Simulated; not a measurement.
# Ra2HN (Ba2HN-type): response to moved atoms and strain, part 2 of 2

Aim: move atoms of Ra2HN (Ba2HN-type) or strain its cell, and read the forces, the stress and the rise in energy. The cell was built by placing the elements on the sites of a structure type; the runs don't test whether it is the stable form.

DFT PBE, scalar-relativistic, plane waves, PAW. The steps go on from the part before.

## (6) All atoms moved at random (σ = 0.06 Å), cell strained at random (1 %)

input.yaml reads:

```yaml
crystal:
  lattice:
    - [2.0930782294, 1.2191200166, 7.103661939]
    - [-2.0374791084, 1.2162236525, 7.0879866518]
    - [0.0252912356, -2.3831424402, 7.0870637708]
  atoms:
    - { symbol: Ra, position: [0.239920433, 0.244478384, 0.2431437719] }
    - { symbol: Ra, position: [0.7613641743, 0.734900004, 0.7868707066] }
    - { symbol: H, position: [0.002310456, 0.0026764065, -0.0050690883] }
    - { symbol: "N", position: [0.4964049367, 0.5179452055, 0.4750546098] }
basis:
  ecutwfc: 600
  ecutrho_ratio: 5
kpoints:
  mp_grid: { grid: [6, 6, 6] }
hamiltonian:
  xc: pbe
scf:
  occupations: { method: gaussian, width: 0.05 }
output:
  forces: true
  stress: true
  eigenvalues: true
```

Started as:

```
dft run input.yaml --threads 2 --pin off --max-ram 3072MiB --backend cpu --events-out ev --progress --plain --runs-dir out
```

Output, shortened:

```text
Warning: RAYON_NUM_THREADS=2 ignored (pool sized by the plan → 2); use --threads N
[...]
Pseudopotentials: kind: paw
Pseudopotential: Ra, paw, valence charge 20, recommended cutoff 540 eV (normal), Ra.paw
Pseudopotential: H, paw, valence charge 1, recommended cutoff 420 eV (normal), H.paw
Pseudopotential: N, paw, valence charge 5, recommended cutoff 420 eV (normal), N.paw
Functional definition: PBE
[...]
Crystal: 4 atoms, lattice volume = 105.493 Å³
Basis set: ecut = 600 eV, 3483 PW (Γ), FFT grids on a1−a2, a2−a3, a2, exchange–correlation on 80×80×144 points (8 copies of the dense FFT grid, shifted against one another)
Bands: 28, of which v1, the nominal top of the filled ones, is band 23 counted from 1 (22 counted from 0)
Symmetry: 1 space group operations
Space group: P1 (ITA 1), of the structure as read, at distance tolerance 4.7e-5 Å
k-points: 112 of 216 (time reversal used)
[...]
SCF iter   1: F=—  HF=-31117.788142 eV  |F-HF|=—  |Δ(HF+E_count)|=         —  Δρ=4.01e-2  dr2=1.76e0  ethr=3.10e-3  ⟨swp⟩=7.9  Hψ=15272  notcnv=0
[...]
SCF iter   8: F=-31117.459318 eV  HF=-31117.459318 eV  |F-HF|=1.08e-9  |Δ(HF+E_count)|=   2.94e-7  Δρ=6.09e-6  dr2=3.98e-8  ethr=2.17e-10  ⟨swp⟩=7.6  Hψ=15481  notcnv=0
[...]
SCF converged after 8 iterations
Free energy (F): -31117.459318 eV
[...]
E sigma→0 (E₀):  -31117.459318 eV
Fermi energy:    10.392597 eV
[...]
--- Forces (eV/Å), atoms counted from 1 ---
  atom   1  Ra     0.03988276    -0.09259400    -0.29031280
  atom   2  Ra    -0.04483548     0.23116765    -0.23045839
  atom   3  H     -0.01872956     0.02950807    -0.10436590
  atom   4  N      0.02366797    -0.16805468     0.62508747
[...]
--- Stress (GPa, compression-positive) ---
        0.351667      -0.043044       0.019790
       -0.043044       0.357068      -0.803033
        0.019790      -0.803033       0.133065
  P = ⅓ Tr σ = 0.2806 GPa (2.806 kbar)
--- Band table (eV; the first three rows and the last of 112) ---
[... band rows left out ...]
[...]
```

Wall time 16 s (2 threads of Intel Xeon Platinum 8488C (Sapphire Rapids), shared host); peak memory 0.9 GiB.

Read off: volume 26.373 Å³/atom, pressure 0.28 GPa, gap on the mesh 0.81 eV.

Forces on the atoms, as numbers:

```
atom  x (eV/Å)  y (eV/Å)  z (eV/Å)
 Ra1     0.040    -0.093    -0.290
 Ra2    -0.045     0.231    -0.230
  H3    -0.019     0.030    -0.104
  N4     0.024    -0.168     0.625
```

## (7) All atoms moved at random (σ = 0.15 Å), cell strained at random (1 %)

input.yaml reads:

```yaml
crystal:
  lattice:
    - [2.1208734891, 1.2564113882, 7.1556031671]
    - [-1.9790265966, 1.234367174, 7.1180711083]
    - [0.0518325967, -2.3647787995, 7.1156915814]
  atoms:
    - { symbol: Ra, position: [0.2438999289, 0.2612438408, 0.2428886846] }
    - { symbol: Ra, position: [0.7028878606, 0.8001504849, 0.7489699625] }
    - { symbol: H, position: [-0.0124238503, -0.0502497409, 0.0390397058] }
    - { symbol: "N", position: [0.5656360607, 0.4888554151, 0.4691016471] }
basis:
  ecutwfc: 600
  ecutrho_ratio: 5
kpoints:
  mp_grid: { grid: [6, 6, 6] }
hamiltonian:
  xc: pbe
scf:
  occupations: { method: gaussian, width: 0.05 }
output:
  forces: true
  stress: true
  eigenvalues: true
```

Started as:

```
dft run input.yaml --threads 2 --pin off --max-ram 3072MiB --backend cpu --events-out ev --progress --plain --runs-dir out
```

Output, shortened:

```text
Warning: RAYON_NUM_THREADS=2 ignored (pool sized by the plan → 2); use --threads N
[...]
[... 5 set-up lines as earlier in the session ...]
[...]
Crystal: 4 atoms, lattice volume = 105.515 Å³
Basis set: ecut = 600 eV, 3509 PW (Γ), FFT grids on a1−a2, a2−a3, a2, exchange–correlation on 80×80×144 points (8 copies of the dense FFT grid, shifted against one another)
Bands: 28, of which v1, the nominal top of the filled ones, is band 23 counted from 1 (22 counted from 0)
[... 2 set-up lines as earlier in the session ...]
k-points: 112 of 216 (time reversal used)
[...]
SCF iter   1: F=—  HF=-31117.786519 eV  |F-HF|=—  |Δ(HF+E_count)|=         —  Δρ=5.62e-2  dr2=5.05e0  ethr=3.10e-3  ⟨swp⟩=8.4  Hψ=15562  notcnv=0
[...]
SCF iter   8: F=-31117.040167 eV  HF=-31117.040167 eV  |F-HF|=3.93e-8  |Δ(HF+E_count)|=   6.45e-7  Δρ=7.04e-6  dr2=6.85e-8  ethr=2.17e-10  ⟨swp⟩=12.0  Hψ=19679  notcnv=0
[...]
SCF converged after 8 iterations
Free energy (F): -31117.040167 eV
[...]
E sigma→0 (E₀):  -31117.040167 eV
Fermi energy:    10.159173 eV
[...]
--- Forces (eV/Å), atoms counted from 1 ---
  atom   1  Ra     0.10441634    -0.10300598    -1.45724866
  atom   2  Ra    -0.12794936    -0.07562859     1.70651223
  atom   3  H     -0.12123964     0.26989504     0.51930365
  atom   4  N      0.14479383    -0.09124576    -0.76855677
[...]
--- Stress (GPa, compression-positive) ---
        1.251890       0.221410      -0.025459
        0.221410      -0.793559       0.391645
       -0.025459       0.391645      -5.086466
  P = ⅓ Tr σ = -1.5427 GPa (-15.427 kbar)
--- Band table (eV; the first three rows and the last of 112) ---
[...]
```

Wall time 18 s (2 threads of Intel Xeon Platinum 8488C (Sapphire Rapids), shared host); peak memory 0.9 GiB.

Result: volume 26.379 Å³/atom, pressure -1.54 GPa, gap on the mesh 0.49 eV.

Forces on the atoms, as numbers:

```
atom  x (eV/Å)  y (eV/Å)  z (eV/Å)
 Ra1     0.104    -0.103    -1.457
 Ra2    -0.128    -0.076     1.707
  H3    -0.121     0.270     0.519
  N4     0.145    -0.091    -0.769
```

## (8) The distortions side by side

This closing draws on all 2 parts.

| change | change of free energy (meV/atom) | largest force (eV/Å) | largest change of stress (GPa) |
| --- | --- | --- | --- |
| atom 3 (H) moved 0.02 Å along x | 0.03 | 0.013 | 0.00 |
| atom 4 (N) moved 0.12 Å along y | 1.64 | 0.115 | 0.11 |
| strain e1 = +0.02, atoms carried along | 2.17 | 0.060 | 1.27 |
| strain e1 = +0.03, atoms carried along | 4.78 | 0.089 | 1.85 |
| all atoms moved at random (σ = 0.06 Å), cell strained at random (1 %) | 12.54 | 0.648 | 0.80 |
| all atoms moved at random (σ = 0.15 Å), cell strained at random (1 %) | 117.33 | 1.713 | 5.06 |

Moving atom 3 by 0.02 Å meets a restoring force of 0.013 eV/Å along the move, a force constant of about 0.7 eV/Å². Moving atom 4 by 0.12 Å meets a restoring force of 0.115 eV/Å along the move, a force constant of about 1.0 eV/Å². The strain e1 = +0.02 changes that stress component by -1.27 GPa (compression positive), a ratio of 63 GPa; that is a secant over a finite strain with the atoms carried along, not the elastic constant. The strain e1 = +0.03 changes that stress component by -1.85 GPa (compression positive), a ratio of 62 GPa; that is a secant over a finite strain with the atoms carried along, not the elastic constant. No change lowers the energy by more than 0.5 meV/atom; other distortions weren't tried. Spin–orbit coupling is left out, though the cell holds Ra; in elements this heavy it can shift levels and gaps by tenths of an eV.

These are semilocal Kohn-Sham gaps, which aren't the measured quantity. Such gaps usually fall short of the measured ones.
